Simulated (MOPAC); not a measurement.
# C2H2FSn (SMILES C#[C][SnH][F]) at AM1

Aim: the adiabatic ionisation energy of C2H2FSn at AM1, from 2 runs. 

The results are computed with MOPAC 23.2.5.

12 further runs of the same task are left out: 12 set aside as unsound or not needed.

### Step 1. The structure to begin with

C2H2FSn has 6 atoms, charge 0, and is taken as a doublet. As SMILES, `C#[C][SnH][F]`. All atoms were displaced at random from a relaxed shape. The run starts from this shape.

Bond lengths: C1–C2 1.230 Å, C2–Sn3 2.062 Å, Sn3–F4 1.925 Å, C1–H5 1.065 Å, Sn3–H6 1.723 Å. Angles: C1–C2–Sn3 171.7°, C2–Sn3–F4 103.7°, C2–C1–H5 176.6°, C2–Sn3–H6 111.9°, F4–Sn3–H6 105.1°.

### Step 2. A structure relaxation at AM1

Contents of run.mop:

```
AM1 GNORM=0.01 PRECISE CYCLES=300 BONDS DISP AUX(PRECISION=6) THREADS=1
job C2H2FSn

C     -0.087308     0.911520    -1.660312
C      0.071030     0.304090    -0.602388
Sn     0.623829    -0.734328     1.091169
F     -0.621351    -2.200662     1.155373
H     -0.287674     1.434288    -2.566805
H      0.327074     0.171521     2.526992
```

Started as:

```console
$ mopac run.mop
```

run.out:

```text
MOPAC v23.2.5
AM1 CALCULATION RESULTS
[...]
 *  GNORM      - EXIT WHEN GRADIENT NORM DROPS BELOW 0.010
[...]
           Empirical Formula: C2 H2 Sn F  =     6 atoms
      MOLECULAR POINT GROUP   :   C1
[...]
 CYCLE:     1 TIME:   0.008 TIME LEFT:  2.00D  GRAD.:    74.996 HEAT:  9.120390
[...]
 CYCLE:    31 TIME:   0.000 TIME LEFT:  2.00D  GRAD.:     0.007 HEAT:  7.557927
[...]
     SCF FIELD WAS ACHIEVED
[...]
                              SUM =          7.55793 KCAL/MOL = FINAL HEAT OF FORMATION
          TOTAL ENERGY            =       -832.74925 EV
          ELECTRONIC ENERGY       =      -1717.95797 EV
          CORE-CORE REPULSION     =        885.20871 EV
          COSMO AREA              =        120.79 SQUARE ANGSTROMS
          COSMO VOLUME            =        108.73 CUBIC ANGSTROMS
          GRADIENT NORM           =          0.00716          =       0.00292 PER ATOM
          IONIZATION POTENTIAL    =          7.488937 EV
          ALPHA SOMO LUMO (EV)    =         -7.489  1.836
          BETA  SOMO LUMO (EV)    =        -10.200 -0.849
          NO. OF ALPHA ELECTRONS  =         11
          NO. OF BETA  ELECTRONS  =         10
          MOLECULAR WEIGHT        =        163.7262         POINT GROUP:  C1
[...]
                             CARTESIAN COORDINATES
   1    C       -0.130273884     0.863474567    -1.625406626
   2    C        0.156457192     0.280670606    -0.607100419
   3   Sn        0.620894025    -0.725078723     1.108983748
   4    F       -0.633821566    -2.151561826     1.074710492
   5    H       -0.386026598     1.376207285    -2.519609505
   6    H        0.364838486     0.162760201     2.532451792
           Empirical Formula: C2 H2 Sn F  =     6 atoms
      MOLECULAR POINT GROUP   :   C1
[...]
              NET ATOMIC CHARGES AND DIPOLE CONTRIBUTIONS
  ATOM NO.   TYPE          CHARGE      No. of ELECS.   s-Pop       p-Pop
    1          C          -0.227257        4.2273     1.27860     2.94866
    2          C          -0.554350        4.5543     1.42411     3.13024
    3         Sn           1.582881        2.4171     1.46490     0.95222
    4          F          -0.644437        7.6444     1.87828     5.76616
    5          H           0.193163        0.8068     0.80684
    6          H          -0.350000        1.3500     1.35000
 DIPOLE           X         Y         Z       TOTAL
 POINT-CHG.     5.437     0.461     1.901     5.778
 HYBRID        -2.346     0.503    -1.742     2.965
 SUM            3.090     0.963     0.159     3.241
[...]
                    (S**2)  =    0.767332
[...]
 * JOB ENDED NORMALLY *
[...]
```

Run time: 0.12 s. Hardware: 1 thread of Arm Neoverse V2, shared host.

The path in brief:

| step | energy from the first frame kept (eV) | largest force (eV/Å) |
| --- | --- | --- |
| 0 | 0.0000 | 2.2236 |
| 2 | -0.0409 | 0.4809 |
| 4 | -0.0558 | 0.2676 |
| 6 | -0.0600 | 0.1211 |
| 8 | -0.0623 | 0.1274 |
| 10 | -0.0649 | 0.0755 |
| 12 | -0.0659 | 0.0602 |
| 14 | -0.0668 | 0.0475 |
| 16 | -0.0671 | 0.0333 |
| 18 | -0.0675 | 0.0254 |
| 20 | -0.0676 | 0.0130 |
| 22 | -0.0677 | 0.0112 |
| 24 | -0.0677 | 0.0029 |
| 26 | -0.0678 | 0.0022 |
| 28 | -0.0678 | 0.0012 |
| 30 | -0.0678 | 0.0002 |

After the run. Bond lengths: C1–C2 1.208 Å, C2–Sn3 2.043 Å, Sn3–F4 1.900 Å, C1–H5 1.062 Å, Sn3–H6 1.697 Å. Angles: C1–C2–Sn3 179.2°, C2–Sn3–F4 101.8°, C2–C1–H5 179.8°, C2–Sn3–H6 114.4°, F4–Sn3–H6 108.0°.

### Step 3. The singlet cation: a structure relaxation at AM1

Contents of run.mop:

```
am1 charge=1 disp cycles=300 gnorm=0.05 aux(precision=6) threads=1
job C2H2FSn

C -0.130274 1 0.863475 1 -1.625407 1
C 0.156457 1 0.280671 1 -0.607100 1
Sn 0.620894 1 -0.725079 1 1.108984 1
F -0.633822 1 -2.151562 1 1.074710 1
H -0.386027 1 1.376207 1 -2.519610 1
H 0.364838 1 0.162760 1 2.532452 1
```

Started as:

```console
$ mopac run.mop
```

run.out:

```text
MOPAC v23.2.5
AM1 CALCULATION RESULTS
[...]
 *  GNORM      - EXIT WHEN GRADIENT NORM DROPS BELOW 0.050
[...]
           Empirical Formula: C2 H2 Sn F  =     6 atoms
      MOLECULAR POINT GROUP   :   C1
[...]
 CYCLE:     1 TIME:   0.000 TIME LEFT:  2.00D  GRAD.:   105.188 HEAT:  171.0668
[...]
 CYCLE:    32 TIME:   0.000 TIME LEFT:  2.00D  GRAD.:     0.027 HEAT:  147.8174
[...]
     SCF FIELD WAS ACHIEVED
[...]
                              SUM =        147.81743 KCAL/MOL = FINAL HEAT OF FORMATION
          TOTAL ENERGY            =       -826.66703 EV
          ELECTRONIC ENERGY       =      -1713.78664 EV
          CORE-CORE REPULSION     =        887.11961 EV
          COSMO AREA              =        118.47 SQUARE ANGSTROMS
          COSMO VOLUME            =        106.19 CUBIC ANGSTROMS
          GRADIENT NORM           =          0.02695          =       0.01100 PER ATOM
          IONIZATION POTENTIAL    =         15.709019 EV
          HOMO LUMO ENERGIES (EV) =        -15.709 -5.120
          NO. OF FILLED LEVELS    =         10
          MOLECULAR WEIGHT        =        163.7262         POINT GROUP:  Cs
[...]
                             CARTESIAN COORDINATES
   1    C       -0.019670084     0.850726865    -1.637166103
   2    C        0.157291197     0.289561424    -0.581103868
   3   Sn        0.417139446    -0.636637770     1.094532947
   4    F       -0.464228923    -2.267056481     1.134223848
   5    H       -0.175388617     1.347713907    -2.571265500
   6    H        1.244287215    -0.253737903     2.433393514
           Empirical Formula: C2 H2 Sn F  =     6 atoms
      MOLECULAR POINT GROUP   :   Cs
[...]
              NET ATOMIC CHARGES AND DIPOLE CONTRIBUTIONS
  ATOM NO.   TYPE          CHARGE      No. of ELECS.   s-Pop       p-Pop
    1          C          -0.001539        4.0015     1.28515     2.71639
    2          C          -0.787955        4.7880     1.39398     3.39397
    3         Sn           2.562365        1.4376     0.84663     0.59100
    4          F          -0.679210        7.6792     1.87056     5.80865
    5          H           0.238884        0.7611     0.76112
    6          H          -0.332546        1.3325     1.33255
 DIPOLE           X         Y         Z       TOTAL
 POINT-CHG.     2.591     3.456     1.487     4.568
 HYBRID        -0.738    -0.185    -1.382     1.578
 SUM            1.852     3.271     0.105     3.760
[...]
 * JOB ENDED NORMALLY *
[...]
```

Wall time 0.1 s (1 thread of Arm Neoverse V2, shared host).

The path in brief:

| step | energy from the first frame kept (eV) | largest force (eV/Å) |
| --- | --- | --- |
| 0 | 0.0000 | 3.7479 |
| 2 | -0.2390 | 3.4666 |
| 4 | -0.5133 | 2.0085 |
| 6 | -0.7530 | 0.9716 |
| 8 | -0.8307 | 0.6578 |
| 10 | -0.8963 | 1.0402 |
| 12 | -0.9742 | 0.6198 |
| 14 | -0.9997 | 0.5153 |
| 16 | -1.0030 | 0.0948 |
| 18 | -1.0064 | 0.0749 |
| 20 | -1.0074 | 0.0251 |
| 22 | -1.0076 | 0.0308 |
| 24 | -1.0080 | 0.0526 |
| 26 | -1.0081 | 0.0428 |
| 28 | -1.0082 | 0.0231 |
| 30 | -1.0082 | 0.0019 |
| 31 | -1.0082 | 0.0006 |

After the run. Bond lengths: C1–C2 1.209 Å, C2–Sn3 1.932 Å, Sn3–F4 1.854 Å, C1–H5 1.069 Å, Sn3–H6 1.620 Å. Angles: C1–C2–Sn3 178.8°, C2–Sn3–F4 112.1°, C2–C1–H5 179.9°, C2–Sn3–H6 132.2°, F4–Sn3–H6 115.7°.

### Step 4. What came out

At AM1:

| quantity | value |
| --- | --- |
| run 1, AM1: total energy at the end | -30.60297 Eh |
| run 1, AM1: dipole moment | 3.24 D |
| run 1, AM1: HOMO energy (over α and β) | -7.49 eV |
| run 1, AM1: LUMO energy (over α and β) | -0.85 eV |
| run 1, AM1: heat of formation | 7.6 kcal/mol |
| run 1, AM1: ⟨S²⟩ | 0.767 |
| singlet cation: total energy at the end | -30.37945 Eh |
| singlet cation: HOMO energy | -15.71 eV |
| singlet cation: LUMO energy | -5.12 eV |
| singlet cation: HOMO–LUMO gap | 10.59 eV |
| singlet cation: heat of formation | 147.8 kcal/mol |
| adiabatic ionisation energy (to the singlet cation, no zero-point term) | 6.082 eV |

What this shows: The adiabatic ionisation energy (to the singlet cation, no zero-point term) is 6.08 eV (140 kcal/mol). The optimisation (run 1, AM1) took 30 steps and changed the energy by -0.068 eV. The optimisation (singlet cation) took 31 steps and changed the energy by -1.008 eV.
